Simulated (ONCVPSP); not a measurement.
# How the fcfact shapes an ONCV potential for Md

Aim: generate and test one potential in full, then change the fcfact and see what happens to hardness, ghosts and transferability.

Program: ONCVPSP 4.0.1. Reference atom: PBE, scalar-relativistic, spherical and spin-unpolarised. All values are calculated.

3 further runs of the same task are left out: 3 set aside as unsound or not needed.

**1. Settings**

The settings as typed:

```
element                 : mendelevium (Md, Z = 101)
type                    : optimised norm-conserving Vanderbilt (ONCV)
frozen core             : [Xe] 4f14 5d10
valence charge          : 23
reference configuration : 5f13 6s2 6p6 7s2
partial waves           : 6s+7s: rc 2.10 bohr, ncon 4, nbas 8, qcut 5.1 1/bohr, 2 projectors; 6p: rc 1.75 bohr, ncon 5, nbas 9, qcut 4.8 1/bohr, 2 projectors, debl 4 Ha; d scattering state at 0.03 Ha: rc 2.10 bohr, ncon 4, nbas 8, qcut 4.6 1/bohr, 2 projectors, debl 3.7 Ha; 5f: rc 0.85 bohr, ncon 4, nbas 8, qcut 11.5 1/bohr, 2 projectors, debl 3.8 Ha
local potential         : polynomial inside 0.70 bohr (lpopt 5, dvloc0 1 Ha)
core correction         : Teter function fitted to the true core (icmod 2), fcfact 0.4
```

The outer shells as boxes (Hund's rule for the drawing; the calculation is spin-unpolarised):

```
[Xe] core
4f [↑↓][↑↓][↑↓][↑↓][↑↓][↑↓][↑↓]
5d [↑↓][↑↓][↑↓][↑↓][↑↓]
5f [↑↓][↑↓][↑↓][↑↓][↑↓][↑↓][↑ ]
6s [↑↓]
6p [↑↓][↑↓][↑↓]
7s [↑↓]
```

**2. The first potential**

The input, Md.dat:

```
# ATOM AND REFERENCE CONFIGURATION
# atsym  z   nc   nv     iexc    psfile
  Md 101.00   13    4        4      upf
#
#   n    l    f
    1    0    2.00
    2    0    2.00
    2    1    6.00
    3    0    2.00
    3    1    6.00
    3    2   10.00
    4    0    2.00
    4    1    6.00
    4    2   10.00
    4    3   14.00
    5    0    2.00
    5    1    6.00
    5    2   10.00
    5    3   13.00
    6    0    2.00
    6    1    6.00
    7    0    2.00
#
# PSEUDOPOTENTIAL AND OPTIMIZATION
# lmax
    3
#
#   l,   rc,      ep,       ncon, nbas, qcut
    0    2.10    0.00    4    8    5.10
    1    1.75    0.00    5    9    4.80
    2    2.10    0.03    4    8    4.60
    3    0.85    0.00    4    8   11.50
#
# LOCAL POTENTIAL
# lloc, lpopt,  rc(5),   dvloc0
    4    5    0.70    1.00
#
# VANDERBILT-KLEINMAN-BYLANDER PROJECTORs
# l, nproj, debl
    0    2    1.10
    1    2    4.00
    2    2    3.70
    3    2    3.80
#
# MODEL CORE CHARGE
# icmod, fcfact, rcfact
    2    0.40    0.90
#
# LOG DERIVATIVE ANALYSIS
# epsh1, epsh2, depsh
   -4.00    5.00    0.02
#
# OUTPUT GRID
# rlmax, drl
    6.00    0.01
#
# TEST CONFIGURATIONS
# ncnf
    4
# nvcnf
#   n    l    f
    4
    5    3   13.00
    6    0    2.00
    6    1    6.00
    7    0    1.00
#
    4
    5    3   13.00
    6    0    2.00
    6    1    6.00
    7    0    0.00
#
    4
    5    3   12.00
    6    0    2.00
    6    1    6.00
    7    0    0.00
#
    4
    5    3   13.00
    6    0    2.00
    6    1    5.00
    7    0    2.00
#
```

Command:

```console
$ oncvpsp.x < Md.dat > Md.out
```

What the program wrote to Md.out (without the consistency checks and plot data):

```text
ONCVPSP  (Optimized Norm-Conservinng Vanderbilt PSeudopotential)
scalar-relativistic version 4.0.1

#   n    l    f        energy (Ha)
    1    0    2.00    -5.3908575E+03
    2    0    2.00    -1.0458962E+03
    2    1    6.00    -8.3400364E+02
    3    0    2.00    -2.7157640E+02
    3    1    6.00    -2.1407400E+02
    3    2   10.00    -1.7182112E+02
    4    0    2.00    -7.2728513E+01
    4    1    6.00    -5.4055618E+01
    4    2   10.00    -3.7952750E+01
    4    3   14.00    -2.1772344E+01
    5    0    2.00    -1.6731824E+01
    5    1    6.00    -1.0737026E+01
    5    2   10.00    -5.1999925E+00
    5    3   13.00    -1.9793463E-01
    6    0    2.00    -2.2789200E+00
    6    1    6.00    -9.2818090E-01
    7    0    2.00    -1.5017472E-01

Reference configufation results
  iterations    37
  all-electron total energy (Ha)   -3.56540022D+04

Begin loop to  construct optimized pseudo wave functions
and semi-local pseudopoentials for all angular momenta

Calculating optimized projector #   1

 for l=   0

    Fraction of norm inside rc  0.972561
    Optimizing pswf for qcut=   5.10 a_B^-1,  ecut=  13.00 Ha
    Residual kinetic energy error=  4.29D-05 Ha

    Energy error per electron        Cutoff
         Ha          eV             Ha
         0.01000     0.27211        4.52
         0.00100     0.02721        9.71
         0.00010     0.00272       12.03
         0.00001     0.00027       34.61

Calculating optimized projector #   2

 for l=   0

    Fraction of norm inside rc  0.070348
    Optimizing pswf for qcut=   5.10 a_B^-1,  ecut=  13.00 Ha
    Residual kinetic energy error=  5.37D-05 Ha

    Energy error per electron        Cutoff
         Ha          eV             Ha
         0.01000     0.27211        3.01
         0.00100     0.02721        9.19
         0.00010     0.00272       12.20
         0.00001     0.00027       29.56

   Wellstate for l =  1  n =  8
     eigenvalue =   3.0718
     asymptotic potential =   3.5718
     half-point radius =  3.0586

Calculating optimized projector #   1

 for l=   1

    Fraction of norm inside rc  0.667468
    Optimizing pswf for qcut=   4.80 a_B^-1,  ecut=  11.53 Ha
    Residual kinetic energy error=  9.14D-03 Ha

    Energy error per electron        Cutoff
         Ha          eV             Ha
         0.01000     0.27211       11.22
         0.00100     0.02721       66.60
         0.00010     0.00272       83.81
         0.00001     0.00027       92.96

Calculating optimized projector #   2

 for l=   1

    Fraction of norm inside rc  0.096524
    Optimizing pswf for qcut=   4.80 a_B^-1,  ecut=  11.53 Ha
    Residual kinetic energy error=  1.99D-02 Ha

    Energy error per electron        Cutoff
         Ha          eV             Ha
         0.01000     0.27211       13.19
         0.00100     0.02721       33.97
         0.00010     0.00272       83.28
         0.00001     0.00027       97.95

WARNING wellstate: moderately localized bound state found for n= 6 l=  2
WARNING scattering state with energy  0.05000000
WARNING will be used for the first projector

   Wellstate for l =  2  n =  6
     eigenvalue =   0.0500
     asymptotic potential =   0.5500
     half-point radius =  4.9801

   Wellstate for l =  2  n =  8
     eigenvalue =   3.7500
     asymptotic potential =   4.2500
     half-point radius =  3.3082

Calculating optimized projector #   1

 for l=   2

    Fraction of norm inside rc  0.324875
    Optimizing pswf for qcut=   4.60 a_B^-1,  ecut=  10.60 Ha
    Residual kinetic energy error=  3.15D-05 Ha

    Energy error per electron        Cutoff
         Ha          eV             Ha
         0.01000     0.27211        4.76
         0.00100     0.02721        6.60
         0.00010     0.00272        8.25
         0.00001     0.00027       31.93

Calculating optimized projector #   2

 for l=   2

    Fraction of norm inside rc  0.163513
    Optimizing pswf for qcut=   4.60 a_B^-1,  ecut=  10.60 Ha
    Residual kinetic energy error=  3.02D-03 Ha

    Energy error per electron        Cutoff
         Ha          eV             Ha
         0.01000     0.27211        8.12
         0.00100     0.02721       12.55
         0.00010     0.00272       52.76
         0.00001     0.00027       67.02

   Wellstate for l =  3  n =  7
     eigenvalue =   3.6021
     asymptotic potential =   4.1021
     half-point radius =  2.8516

Calculating optimized projector #   1

 for l=   3

    Fraction of norm inside rc  0.368855
    Optimizing pswf for qcut=  11.48 a_B^-1,  ecut=  65.87 Ha
    Residual kinetic energy error=  3.25D-02 Ha

    Energy error per electron        Cutoff
         Ha          eV             Ha
         0.01000     0.27211      106.44
         0.00100     0.02721      337.62
         0.00010     0.00272      388.90
         0.00001     0.00027      518.57

Calculating optimized projector #   2

 for l=   3

    Fraction of norm inside rc  0.047657
    Optimizing pswf for qcut=  11.48 a_B^-1,  ecut=  65.87 Ha
    Residual kinetic energy error=  1.06D-02 Ha

    Energy error per electron        Cutoff
         Ha          eV             Ha
         0.01000     0.27211       66.78
         0.00100     0.02721       85.78
         0.00010     0.00272      201.31
         0.00001     0.00027      447.63

Construct Vanderbilt / Kleinmman-Bylander projectors

B matrix Hermiticity error, ll=   0
   1   2    2.4929E-04

  Orthonormal projector coefficients  3.3347E+01  1.5708E+00

B matrix Hermiticity error, ll=   1
   1   2   -6.1099E-04

  Orthonormal projector coefficients  2.4956E+01  2.7392E+00

B matrix Hermiticity error, ll=   2
   1   2   -2.9802E-04

  Orthonormal projector coefficients  1.2773E+01  8.8988E-01

B matrix Hermiticity error, ll=   3
   1   2   -8.7980E-04

  Orthonormal projector coefficients  7.4119E+01  9.7887E+00

Model core correction analysis
  based on d2Exc/dn_idn_j

d2excae - all-electron derivatives

   -1.532414D-02   -1.425512D-02   -1.020069D-02   -1.636404D-03
   -1.425500D-02   -2.140122D-02   -1.647830D-02   -1.113459D-03
   -1.020054D-02   -1.647824D-02   -1.946592D-02   -3.389152D-03
   -1.636071D-03   -1.113225D-03   -3.388057D-03   -2.633624D-02

d2excps - pseudofunction derivatives with no core correction

   -2.579173D-02   -2.203708D-02   -1.291302D-02   -2.108178D-03
   -2.203699D-02   -2.373699D-02   -1.581450D-02   -1.434545D-03
   -1.291291D-02   -1.581426D-02   -1.993024D-02   -3.391001D-03
   -2.107856D-03   -1.433902D-03   -3.389904D-03   -2.636468D-02

rms 2nd derivative error    3.973406E-03

amplitude prefactor, scale prefactor
    7.8889    1.2370

d2excps - pseudofunction derivatives with core correction

   -1.694293D-02   -1.556978D-02   -1.134995D-02   -1.669540D-03
   -1.556974D-02   -1.674508D-02   -1.453324D-02   -9.458599D-04
   -1.134981D-02   -1.453310D-02   -1.954065D-02   -3.313296D-03
   -1.669205D-03   -9.456209D-04   -3.312200D-03   -2.632773D-02

rms 2nd derivative error    1.541933E-03

Pseudoatom total energy -184.396445

Diagnostic tests using Vanderbilt-Kleinman-Bylander pseudopotentials
  1 or more projectors used as specified by nproj input data

   l    rcore       rmatch      e in        delta e   norm test  slope test

   0   2.1109252   2.1750175  -2.2789200   0.0000009   1.0001692   1.0001554
   0   2.1109252   2.1750175  -0.1501747   0.0000008   1.0000588   1.0000601

   1   1.7536198   1.8068635  -0.9281809  -0.0000068   1.0001105   1.0001264
   1   1.7536198   1.8068635   3.0718191   0.0000845   1.0004977   1.0004977

   2   2.1109252   2.1750175   0.0500000   0.0000034   1.0000885   1.0000885
   2   2.1109252   2.1750175   3.7500000   0.0000874   1.0003059   1.0003059

   3   0.8503149   0.8761323  -0.1979346   0.0004489   1.0004015   1.0005215
   3   0.8503149   0.8761323   3.6020654   0.0004677   1.0009510   1.0009510

 Testing for bound ghosts
   n   l    E NL Schr. Eq   E Basis Diag.   E Cutoff

       0                      -30.748109     59.52  WARNING - GHOST(-)
   1   0       -2.278919       -2.278866     59.52
   2   0       -0.150174       -0.122070     59.52

       1                      -16.719614    128.47  WARNING - GHOST(-)
   2   1       -0.928188       -0.927969    128.47

       2                       -5.849822     77.00  WARNING - GHOST(-)
   3   2       -0.013579        0.019133     77.00

   4   3       -0.197486       -0.149607    535.91

 Testing for highly-localized positive-energy ghosts
       l    <radius>/rc     E Basis Diag.   E Cutoff

       0        0.247921        0.050988     59.52  WARNING - GHOST(+)

       1        0.943500        9.212529    128.47  WARNING - GHOST(+)

Test configuration 0

   n   l     f        eae           eps        diff
   1   0  2.0000-5390.85750574
   2   0  2.0000-1045.89618287
   2   1  6.0000 -834.00363976
   3   0  2.0000 -271.57640343
   3   1  6.0000 -214.07400269
   3   2 10.0000 -171.82111913
   4   0  2.0000  -72.72851340
   4   1  6.0000  -54.05561797
   4   2 10.0000  -37.95274994
   4   3 14.0000  -21.77234377
   5   0  2.0000  -16.73182361
   5   1  6.0000  -10.73702552
   5   2 10.0000   -5.19999247
   5   3 13.0000   -0.19793463   -0.19748578    4.49D-04
   6   0  2.0000   -2.27891998   -2.27891910    8.74D-07
   6   1  6.0000   -0.92818090   -0.92818768   -6.79D-06
   7   0  2.0000   -0.15017472   -0.15017387    8.41D-07

    Total energies and differences
      AE_ref= -3.56540022D+04  AE_tst= -3.56540022D+04  dif=  0.00D+00
      PS_ref= -1.84396445D+02  PS_tst= -1.84396445D+02  dif= -8.53D-13
      PSP excitation error=  8.53D-13

Test configuration 1

   n   l     f        eae           eps        diff
   1   0  2.0000-5391.11243123
   2   0  2.0000-1046.15022150
   2   1  6.0000 -834.25767969
   3   0  2.0000 -271.82968120
   3   1  6.0000 -214.32727234
   3   2 10.0000 -172.07440531
   4   0  2.0000  -72.98190133
   4   1  6.0000  -54.30902385
   4   2 10.0000  -38.20614767
   4   3 14.0000  -22.02566137
   5   0  2.0000  -16.98532180
   5   1  6.0000  -10.99072172
   5   2 10.0000   -5.45402056
   5   3 13.0000   -0.45249402   -0.45206781    4.26D-04
   6   0  2.0000   -2.53505276   -2.53466001    3.93D-04
   6   1  6.0000   -1.18354198   -1.18333713    2.05D-04
   7   0  1.0000   -0.35572857   -0.35569056    3.80D-05

    Total energies and differences
      AE_ref= -3.56540022D+04  AE_tst= -3.56537520D+04  dif=  2.50D-01
      PS_ref= -1.84396445D+02  PS_tst= -1.84146034D+02  dif=  2.50D-01
      PSP excitation error= -1.75D-04

Test configuration 2

   n   l     f        eae           eps        diff
   1   0  2.0000-5391.40813949
   2   0  2.0000-1046.44444750
   2   1  6.0000 -834.55190271
   3   0  2.0000 -272.12266908
   3   1  6.0000 -214.62024555
   3   2 10.0000 -172.36740523
   4   0  2.0000  -73.27505294
   4   1  6.0000  -54.60219918
   4   2 10.0000  -38.49930719
   4   3 14.0000  -22.31869314
   5   0  2.0000  -17.27859717
   5   1  6.0000  -11.28428234
   5   2 10.0000   -5.74804203
   5   3 13.0000   -0.74677306   -0.74691926   -1.46D-04
   6   0  2.0000   -2.83158372   -2.83110983    4.74D-04
   6   1  6.0000   -1.47740290   -1.47695264    4.50D-04

    Total energies and differences
      AE_ref= -3.56540022D+04  AE_tst= -3.56532821D+04  dif=  7.20D-01
      PS_ref= -1.84396445D+02  PS_tst= -1.83675887D+02  dif=  7.21D-01
      PSP excitation error= -4.99D-04

Test configuration 3

psatom: WARNING lschvkbb convergence error n,l,iter=   2   0  35
ea(ii),et,emin,emax -5.935768E-01 -6.103995E-01 -6.103995E-01 -6.103995E-01
run_config: WARNING for fully non-local PS atom, stg. 1
 WARNING no output for configuration 4

Test configuration 4

   n   l     f        eae           eps        diff
   1   0  2.0000-5391.28759614
   2   0  2.0000-1046.31740375
   2   1  6.0000 -834.42521119
   3   0  2.0000 -271.98948647
   3   1  6.0000 -214.48705499
   3   2 10.0000 -172.23426950
   4   0  2.0000  -73.14225109
   4   1  6.0000  -54.46958979
   4   2 10.0000  -38.36666077
   4   3 14.0000  -22.18545746
   5   0  2.0000  -17.14642930
   5   1  6.0000  -11.15356614
   5   2 10.0000   -5.61920455
   5   3 13.0000   -0.61209715   -0.60943673    2.66D-03
   6   0  2.0000   -2.69627942   -2.69256121    3.72D-03
   6   1  5.0000   -1.32319140   -1.32395383   -7.62D-04
   7   0  2.0000   -0.41024673   -0.40978797    4.59D-04

    Total energies and differences
      AE_ref= -3.56540022D+04  AE_tst= -3.56528835D+04  dif=  1.12D+00
      PS_ref= -1.84396445D+02  PS_tst= -1.83274916D+02  dif=  1.12D+00
      PSP excitation error= -2.83D-03
```

It took 7.8 s on 1 thread, shared host.

The projector energies used in the d channel were 0.050, 3.750 Ha; the program set a typed value aside.

All-electron and pseudo partial waves u(r) = r·R(r), from the program's wave files:

```
r (bohr)    6s AE   6s PS
   0.105  -0.2765  0.1340
   0.210   0.4236  0.2670
   0.315  -0.0696  0.3966
   0.420  -0.5742  0.5193
   0.525  -0.5017  0.6321
   0.630  -0.0851  0.7319
   0.735   0.3831  0.8153
   0.840   0.7501  0.8790
   0.945   0.9775  0.9201
   1.050   1.0804  0.9371
   1.155   1.0909  0.9300
   1.260   1.0410  0.9004
   1.365   0.9562  0.8513
   1.470   0.8546  0.7865
   1.575   0.7486  0.7106
   1.680   0.6459  0.6282
   1.785   0.5506  0.5444
   1.890   0.4651  0.4636
   1.995   0.3899  0.3897
   2.100   0.3248  0.3247
   2.205   0.2693  0.2692
   2.310   0.2223  0.2222
   2.415   0.1829  0.1829
   2.520   0.1500  0.1500
   2.625   0.1228  0.1228
   2.730   0.1002  0.1002
```

Densities times 4π (e/bohr³); a dash where the program caps the true core:

```
r (bohr)  pseudo valence  true core  model core
   0.105           3.567          –       171.7
   0.315           9.309          –       135.5
   0.525           31.89      166.1       83.47
   0.735           30.45      58.22       39.09
   0.945           19.08       14.3       13.23
   1.155           11.36      3.031       2.915
   1.365           6.849     0.6218      0.3199
   1.575           3.913      0.128    0.003938
   1.785           2.155    0.02671    0.003607
   1.995           1.188   0.005663    0.001217
   2.205          0.6749   0.001217   9.967e-06
   2.415          0.4025  0.0002652    0.000164
   2.625          0.2549  5.844e-05   2.071e-05
```

**3. The configuration tests of the same run**

1 test gave no usable energy difference (5f12 6s2 6p6 7s0).

Energies count from the reference configuration 5f13 6s2 6p6 7s2; the error is all-electron less pseudo.

| valence configuration | charge | ΔE all-electron (eV) | error AE − PS (meV) |
| --- | --- | --- | --- |
| 5f13 6s2 6p6 7s1 | +1 | 6.809 | -4.8 |
| 5f13 6s2 6p6 7s0 | +2 | 19.594 | -14 |
| 5f13 6s2 6p5 7s2 | +1 | 30.441 | -77 |

**4. Logarithmic derivatives**

Taken from the files of the generation run. The phase is arctan(r·R′/R) of the radial function R, unwrapped, with energies in Ha. A pole is an energy at which the radial function vanishes at the test radius. The pseudo phase is shifted by a multiple of π to meet the all-electron one at the reference energy. Levels narrower than the energy grid can be missing from the poles. The last column is the largest difference on the grid between −0.5 and +0.5 Ha.

```tsv
channel	radius (bohr)	reference (Ha)	poles AE	poles PS	window around the reference with phases within 0.05 rad (Ha)	largest difference near zero (rad)
s	2.14	-0.15	-2.10, 3.86	-2.10, 3.97	the whole range	0.014
p	1.77	-0.93	0.64	0.64	the whole range	0.000
d	2.14	0.05	1.64	1.64	the whole range	0.001
f	0.86	-0.20	none	none	the whole range	0.000
```

Phases (rad) along the scan:

```
E (Ha)    s AE    s PS    p AE    p PS
 -3.98   1.315   1.314   1.228   1.228
 -3.50   1.266   1.266   1.170   1.169
 -3.02   1.151   1.151   1.077   1.076
 -2.54   0.127   0.126   0.902   0.901
 -2.06  -1.596  -1.596   0.500   0.499
 -1.58  -1.764  -1.764  -0.361  -0.362
 -1.10  -1.871  -1.872  -1.031  -1.031
 -0.62  -2.009  -2.009  -1.309  -1.309
 -0.14  -2.274  -2.274  -1.446  -1.446
  0.34  -2.948  -2.934  -1.530  -1.530
  0.82  -3.883  -3.867  -1.592  -1.592
  1.30  -4.297  -4.287  -1.644  -1.644
  1.78  -4.470  -4.463  -1.695  -1.695
  2.26  -4.563  -4.557  -1.751  -1.751
  2.74  -4.623  -4.617  -1.821  -1.821
  3.22  -4.666  -4.660  -1.925  -1.925
  3.70  -4.702  -4.695  -2.107  -2.108
  4.18  -4.733  -4.726  -2.504  -2.510
  4.66  -4.764  -4.756  -3.317  -3.341
```

**5. Convergence and ghost test**

Read off the output, the cutoffs (Ha) at which the residual kinetic energy of the hardest occupied pseudo-wave falls to 1 and 0.1 mHa per electron: 338 Ha and 389 Ha.

The program's own ghost test: GHOST(-) flagged for s at -836.7 eV, p at -455.0 eV, d at -159.2 eV; GHOST(+) flagged for s at 1.39 eV, p at 250.7 eV.

Cutoff (Ha) at which the first wave of each channel reaches a given error (Ha per electron):

```
  error     s     p     d      f
1.0e-02   4.5  11.2   4.8  106.4
3.2e-03   8.2  25.3   5.7  225.5
1.0e-03   9.7  66.6   6.6  337.6
3.2e-04  10.9  77.3   7.3  366.2
1.0e-04  12.0  83.8   8.3  388.9
3.2e-05  15.3  88.5  10.1  464.9
1.0e-05  34.6  93.0  31.9  518.6
```

(Part 1 of 3 ends here.)
